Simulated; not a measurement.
**BH6NOSeSi: vertical energies of changing the electron count, by script**

What does it cost to change the electron count of BH6NOSeSi? A script is to give vertical energies of changing the electron count; the system is BH6NOSeSi. SMILES: B[Se][SiH](N)O.

All numbers are computed with an electronic-structure code through its Python package. Level of theory: CAM-B3LYP/def2-SVPD.

## Step 1: The structure

Bond lengths: B1–Se2 2.026 Å, Se2–Si3 2.260 Å, Si3–N4 1.861 Å, Si3–O5 1.745 Å, B1–H6 1.168 Å, B1–H7 1.200 Å, Si3–H8 1.422 Å, N4–H9 0.994 Å, N4–H10 1.105 Å, O5–H11 0.983 Å. Angles: B1–Se2–Si3 90.5°, Se2–B1–H6 120.5°, Se2–B1–H7 119.8°, H6–B1–H7 119.3°, Se2–Si3–N4 111.1°, Se2–Si3–O5 110.7°, Se2–Si3–H8 111.2°, N4–Si3–O5 106.6°, N4–Si3–H8 108.7°, O5–Si3–H8 108.4°, Si3–N4–H9 109.3°, Si3–N4–H10 102.1°, H9–N4–H10 105.3°, Si3–O5–H11 103.2°.

The script holds or builds the structure itself.

## Step 2: Script

Contents of ip.py:

```python
import dft as az

BASIS = "def2-SVPD"
FUNCTIONAL = "CAM-B3LYP"


def single_point(molecule, charge=0, unpaired=0):
    calc = molecule.calculation().basis(gaussian=BASIS).functional(FUNCTIONAL)
    if charge:
        calc = calc.charge(charge)
    if unpaired:
        calc = calc.spin("collinear", total=unpaired)
    return calc.run(threads=1).report["free_energy_ev"]


def main() -> None:
    molecule = (
        az.Crystal.molecule()
        .atom("B", (-0.2292, 1.6003, -1.1093))
        .atom("Se", (-1.837, 0.4939, -0.565))
        .atom("Si", (-0.4776, -1.1093, 0.266))
        .atom("N", (0.5965, -0.4355, 1.6288))
        .atom("O", (0.5996, -1.7063, -0.9696))
        .atom("H", (0.2092, 1.5177, -2.1887))
        .atom("H", (0.2004, 2.4355, -0.3623))
        .atom("H", (-1.2275, -2.2051, 0.7752))
        .atom("H", (1.1172, 0.3381, 1.284))
        .atom("H", (-0.1493, -0.0002, 2.3182))
        .atom("H", (1.2631, -0.986, -1.0566))
    )

    parent = single_point(molecule, 0, 0)
    cation = single_point(molecule, 1, 1)
    print(f"E(N)   = {parent:.5f} eV")
    print(f"E(N-1) = {cation:.5f} eV  (1 unpaired)")
    print(f"vertical ionisation energy {cation - parent:.3f} eV")
    anion = single_point(molecule, -1, 1)
    print(f"E(N+1) = {anion:.5f} eV  (1 unpaired)")
    print(f"vertical electron affinity {parent - anion:.3f} eV" + ("" if anion < parent else " (unbound in this basis)"))
    print(f"fundamental gap IP - EA = {cation + anion - 2 * parent:.3f} eV")


if __name__ == "__main__":
    main()
```

## Step 3: Running it

The run is started by

```sh
$ python ip.py
```

The log of the run:

```text
E(N)   = -77528.19559 eV
E(N-1) = -77519.17663 eV  (1 unpaired)
vertical ionisation energy 9.019 eV
E(N+1) = -77529.37336 eV  (1 unpaired)
vertical electron affinity 1.178 eV
fundamental gap IP - EA = 7.841 eV
```

Wall time 63 s (1 thread of Arm Neoverse V2, shared host); peak memory 0.99 GiB.

## Step 4: What each run gave

The 3 runs, in the order started:

| run | system | unpaired or total moment | energy (eV) | <S²> | SCF cycles | CPU time (s) |
| --- | --- | --- | --- | --- | --- | --- |
| 1 | BH6NOSeSi | not set | -77528.1956 | 0.00 | 18 | 10 |
| 2 | BH6NOSeSi, charge +1 | 1 | -77519.1766 | 0.76 | 32 | 31 |
| 3 | BH6NOSeSi, charge -1 | 1 | -77529.3734 | 0.75 | 20 | 22 |

Totals carry meaning only in balanced differences at one level of theory.

## Step 5: What came out

| quantity | value |
| --- | --- |
| vertical ionisation energy | 9.019 eV |
| vertical electron affinity | 1.178 eV |
| runs compared | 3 |

The ionisation energy is a difference of two total energies at the neutral geometry. The anion lies below the neutral molecule at this geometry. At this unrelaxed geometry removing an electron costs 9.02 eV and adding one releases 1.18 eV. The geometry is a force-field or estimated start, not a minimum of this method, and the basis set is short of its limit. All parts are taken at fixed geometry, without zero-point energy. At an unrelaxed start these energies can be a whole eV from those at the minimum, and a small affinity can change sign.
